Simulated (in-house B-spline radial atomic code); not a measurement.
# Rg⁺: excited configurations, part 2 of 2

Wanted: excitation energies of Rg⁺ as differences of total energies (ΔSCF).

Calculated with an in-house B-spline radial atomic code; Dirac-Coulomb Hartree-Fock. Wanted: excitation energies of Rg⁺ as differences of total energies (ΔSCF). The steps go on from the part before.

### Step 5. [Rn] 5f13 6d9 7s1 9f1

The run's settings:

```ini
Z = 111
electrons = 110.0
configuration = [Rn] 5f13 6d9 7s1 9f1
hamiltonian = dirac
method = hf
spin_polarised = False
nucleus = fermi
rms_radius = 6.0522139476378785
mass_number = 282
atomic_mass = 282.169343
speed_of_light = 137.035999084
```

Results of the run:

```text
{
  "status": "converged",
  "scf [iteration, energy, orbital gradient]": [
    [1, -46159.5005575, 3.84],
    [2, -46166.9548229, 0.33],
    [3, -46167.3876279, 0.12],
    [4, -46167.4325563, 0.0488],
    [5, -46167.4386442, 0.00995],
    [6, -46167.4392191, 0.00122],
    [7, -46167.4392297, 6.82e-05],
    [8, -46167.4392299, 2.12e-05],
    [9, -46167.4392299, 6.88e-06],
    [10, -46167.4392299, 8.22e-07]
  ],
  "energy [hartree]": {"total": -46167.4392299, "kinetic": 65143.4995528, "nuclear": -127075.828367, "coulomb": 16426.0375632, "exact_exchange": -661.147979241},
  "breit [hartree]": {"gaunt": 85.58807, "retardation": -8.685978, "frequency_dependence": -2.45105},
  "qed [hartree]": {"uehling": -28.96367, "wichmann_kroll": 1.820909},
  "recoil [hartree]": 0.04386607,
  "orbitals [hartree, bohr; first row names the columns]": [
    ["name", "occ", "eps", "<r>"],
    ["1s1/2", 2.0, -6901.4648, 0.0099944],
    ["2s1/2", 2.0, -1405.0494, 0.040983],
    ["2p1/2", 2.0, -1365.9964, 0.031927],
    ["2p3/2", 4.0, -987.29074, 0.045101],
    ["3s1/2", 2.0, -380.01588, 0.10847],
    ["3p1/2", 2.0, -361.38186, 0.10045],
    ["3p3/2", 4.0, -269.40137, 0.12385],
    ["3d3/2", 4.0, -240.71057, 0.10575],
    ["3d5/2", 6.0, -224.89456, 0.11215],
    ["4s1/2", 2.0, -110.59313, 0.23298],
    ["4p1/2", 2.0, -101.53052, 0.22868],
    ["4p3/2", 4.0, -75.189311, 0.27068],
    ["4d3/2", 4.0, -61.136523, 0.26238],
    ["4d5/2", 6.0, -56.816438, 0.27375],
    ["5s1/2", 2.0, -29.833859, 0.46463],
    ["5p1/2", 2.0, -25.750767, 0.47304],
    ["5p3/2", 4.0, -18.323776, 0.55449],
    ["4f5/2", 6.0, -38.384091, 0.25355],
    ["4f7/2", 8.0, -37.134047, 0.25885],
    ["5d3/2", 4.0, -12.290691, 0.58839],
    ["5d5/2", 6.0, -11.202713, 0.61333],
    ["6s1/2", 2.0, -6.2719618, 0.95769],
    ["6p1/2", 2.0, -4.7478858, 1.0219],
    ["6p3/2", 4.0, -3.1244016, 1.2437],
    ["5f5/2", 5.5714, -4.016781, 0.71327],
    ["5f7/2", 7.4286, -3.7893131, 0.72939],
    ["6d3/2", 3.6, -1.2841494, 1.5789],
    ["6d5/2", 5.4, -1.1604127, 1.6849],
    ["7s1/2", 1.0, -1.0886988, 2.2878],
    ["9f5/2", 0.42857, -0.041510238, 32.997],
    ["9f7/2", 0.57143, -0.041573854, 32.933]
  ],
  "sum_r [bohr^k]": {"-1": 1145.637, "1": 89.12907, "2": 1294.083},
  "energy_minus_base [hartree]": 2.92222622
}
```

It took 10 s on 1 thread, shared host.

### Step 6. Run with [Rn] 5f13 6d9 7s1 11f1

Settings: those of step 5 with these lines changed.

```diff
@@ -2,3 +2,3 @@
 electrons = 110.0
-configuration = [Rn] 5f13 6d9 7s1 9f1
+configuration = [Rn] 5f13 6d9 7s1 11f1
 hamiltonian = dirac
```

Results of the run:

```text
{
  "status": "converged",
  "scf [iteration, energy, orbital gradient]": [
    [1, -46159.4837057, 3.84],
    [2, -46166.9396902, 0.33],
    [3, -46167.3712197, 0.12],
    [4, -46167.4160846, 0.0488],
    [5, -46167.4221687, 0.00995],
    [6, -46167.422743, 0.00121],
    [7, -46167.4227535, 6.8e-05],
    [8, -46167.4227536, 2.1e-05],
    [9, -46167.4227536, 6.82e-06],
    [10, -46167.4227536, 8.1e-07]
  ],
  "energy [hartree]": {"total": -46167.4227536, "kinetic": 65143.4833506, "nuclear": -127073.929427, "coulomb": 16424.1712398, "exact_exchange": -661.147916495},
  "breit [hartree]": {"gaunt": 85.58808, "retardation": -8.685978, "frequency_dependence": -2.45105},
  "qed [hartree]": {"uehling": -28.96367, "wichmann_kroll": 1.820909},
  "recoil [hartree]": 0.04386604,
  "orbitals [hartree, bohr; first row names the columns]": [
    ["name", "occ", "eps", "<r>"],
    ["1s1/2", 2.0, -6901.482, 0.0099944],
    ["2s1/2", 2.0, -1405.0665, 0.040983],
    ["2p1/2", 2.0, -1366.0135, 0.031927],
    ["2p3/2", 4.0, -987.30786, 0.045101],
    ["3s1/2", 2.0, -380.033, 0.10847],
    ["3p1/2", 2.0, -361.39898, 0.10045],
    ["3p3/2", 4.0, -269.41848, 0.12385],
    ["3d3/2", 4.0, -240.72769, 0.10575],
    ["3d5/2", 6.0, -224.91168, 0.11215],
    ["4s1/2", 2.0, -110.61025, 0.23298],
    ["4p1/2", 2.0, -101.54764, 0.22868],
    ["4p3/2", 4.0, -75.20643, 0.27068],
    ["4d3/2", 4.0, -61.153642, 0.26238],
    ["4d5/2", 6.0, -56.833558, 0.27375],
    ["5s1/2", 2.0, -29.850981, 0.46463],
    ["5p1/2", 2.0, -25.767888, 0.47304],
    ["5p3/2", 4.0, -18.340898, 0.55449],
    ["4f5/2", 6.0, -38.40121, 0.25355],
    ["4f7/2", 8.0, -37.151166, 0.25885],
    ["5d3/2", 4.0, -12.307812, 0.58839],
    ["5d5/2", 6.0, -11.219835, 0.61333],
    ["6s1/2", 2.0, -6.2890953, 0.95769],
    ["6p1/2", 2.0, -4.7650215, 1.0219],
    ["6p3/2", 4.0, -3.1415495, 1.2437],
    ["5f5/2", 5.5714, -4.0339029, 0.71327],
    ["5f7/2", 7.4286, -3.8064353, 0.72939],
    ["6d3/2", 3.6, -1.3012858, 1.5788],
    ["6d5/2", 5.4, -1.177546, 1.6849],
    ["7s1/2", 1.0, -1.1057974, 2.2875],
    ["11f5/2", 0.42857, -0.02505167, 56.76],
    ["11f7/2", 0.57143, -0.025083563, 56.678]
  ],
  "sum_r [bohr^k]": {"-1": 1145.62, "1": 112.8811, "2": 3682.899},
  "energy_minus_base [hartree]": 2.93870246
}
```

Run time: 14 s. Hardware: 1 thread, shared host.

### Step 7. Run with [Rn] 5f13 5g1 6d9 7s1

Settings: those of step 6 with these lines changed.

```diff
@@ -2,3 +2,3 @@
 electrons = 110.0
-configuration = [Rn] 5f13 6d9 7s1 11f1
+configuration = [Rn] 5f13 5g1 6d9 7s1
 hamiltonian = dirac
```

Results of the run:

```text
{
  "status": "converged",
  "scf [iteration, energy, orbital gradient]": [
    [1, -46159.5383915, 3.84],
    [2, -46166.9941915, 0.331],
    [3, -46167.4262402, 0.12],
    [4, -46167.4710476, 0.0488],
    [5, -46167.4771141, 0.00994],
    [6, -46167.4776885, 0.00122],
    [7, -46167.477699, 6.44e-05],
    [8, -46167.4776991, 1.78e-05],
    [9, -46167.4776991, 6.28e-06],
    [10, -46167.4776991, 8.36e-07]
  ],
  "energy [hartree]": {"total": -46167.4776991, "kinetic": 65143.5385476, "nuclear": -127079.95981, "coulomb": 16430.0913997, "exact_exchange": -661.147836293},
  "breit [hartree]": {"gaunt": 85.58808, "retardation": -8.685978, "frequency_dependence": -2.45105},
  "qed [hartree]": {"uehling": -28.96367, "wichmann_kroll": 1.820909},
  "recoil [hartree]": 0.04386615,
  "orbitals [hartree, bohr; first row names the columns]": [
    ["name", "occ", "eps", "<r>"],
    ["1s1/2", 2.0, -6901.4276, 0.0099944],
    ["2s1/2", 2.0, -1405.0122, 0.040983],
    ["2p1/2", 2.0, -1365.9592, 0.031927],
    ["2p3/2", 4.0, -987.25353, 0.045101],
    ["3s1/2", 2.0, -379.97868, 0.10847],
    ["3p1/2", 2.0, -361.34466, 0.10045],
    ["3p3/2", 4.0, -269.36417, 0.12385],
    ["3d3/2", 4.0, -240.67337, 0.10575],
    ["3d5/2", 6.0, -224.85736, 0.11215],
    ["4s1/2", 2.0, -110.55593, 0.23298],
    ["4p1/2", 2.0, -101.49332, 0.22868],
    ["4p3/2", 4.0, -75.152115, 0.27068],
    ["4d3/2", 4.0, -61.099327, 0.26238],
    ["4d5/2", 6.0, -56.779243, 0.27375],
    ["5s1/2", 2.0, -29.796667, 0.46463],
    ["5p1/2", 2.0, -25.713574, 0.47304],
    ["5p3/2", 4.0, -18.286583, 0.55449],
    ["4f5/2", 6.0, -38.346893, 0.25355],
    ["4f7/2", 8.0, -37.09685, 0.25885],
    ["5d3/2", 4.0, -12.253497, 0.58839],
    ["5d5/2", 6.0, -11.165521, 0.61333],
    ["6s1/2", 2.0, -6.234793, 0.9577],
    ["6p1/2", 2.0, -4.7107215, 1.0219],
    ["6p3/2", 4.0, -3.0872609, 1.2437],
    ["5f5/2", 5.5714, -3.9795889, 0.71327],
    ["5f7/2", 7.4286, -3.7521217, 0.72939],
    ["5g7/2", 0.44444, -0.080014595, 13.743],
    ["5g9/2", 0.55556, -0.080015763, 13.742],
    ["6d3/2", 3.6, -1.2469831, 1.5788],
    ["6d5/2", 5.4, -1.1232395, 1.6848],
    ["7s1/2", 1.0, -1.0514528, 2.2873]
  ],
  "sum_r [bohr^k]": {"-1": 1145.674, "1": 69.90961, "2": 268.163},
  "energy_minus_base [hartree]": 2.88375695
}
```

Run time: 7.6 s. Hardware: 1 thread, shared host.

### Step 8. The excitation energies

This closing draws on all 2 parts.

| net move | configuration | energy above the reference (eV) | largest <r> (bohr) |
| --- | --- | --- | --- |
| 5f → 7f | [Rn] 5f13 6d9 7s1 7f1 | 78.431 | 15.3 |
| 5f → 5g | [Rn] 5f13 5g1 6d9 7s1 | 78.471 | 13.7 |
| 5f → 9f | [Rn] 5f13 6d9 7s1 9f1 | 79.518 | 33.0 |
| 5f → 11f | [Rn] 5f13 6d9 7s1 11f1 | 79.966 | 56.8 |
| 5d → 7f | [Xe] 4f14 5d9 5f14 6s2 6p6 6d9 7s1 7f1 | 286.65 | 15.3 |
| 5d → 11g | [Xe] 4f14 5d9 5f14 6s2 6p6 6d9 7s1 11g1 | 288.42 | 85.7 |

Quantum defects of the promoted electron, δ = n − ζ/√(−2ε) with ζ = 2 and ε its orbital energy in hartree:

| promotion | δ |
| --- | --- |
| 5f → 9f | 2.062 |
| 5f → 11f | 2.068 |
| 5d → 11g | 0.002 |

What this shows: The energies run from 78.431 eV (5f → 7f) to 288.42 eV (5d → 11g). Koopmans' estimate of the ionisation threshold is 20.028 eV; 6 configurations exceed it by over 2 % and could autoionise. Of those tabulated, the defect is largest for 11f (2.07) and least for 11g (0.00): low angular momentum penetrates the core, high angular momentum stays outside it. Two partly filled shells share a symmetry and can mix in the average, which may lower the energy, for: 5f → 7f; 5f → 9f; 5f → 11f; 5d → 7f; 5d → 11g. These are averages over configurations, without correlation, not spectroscopic levels.
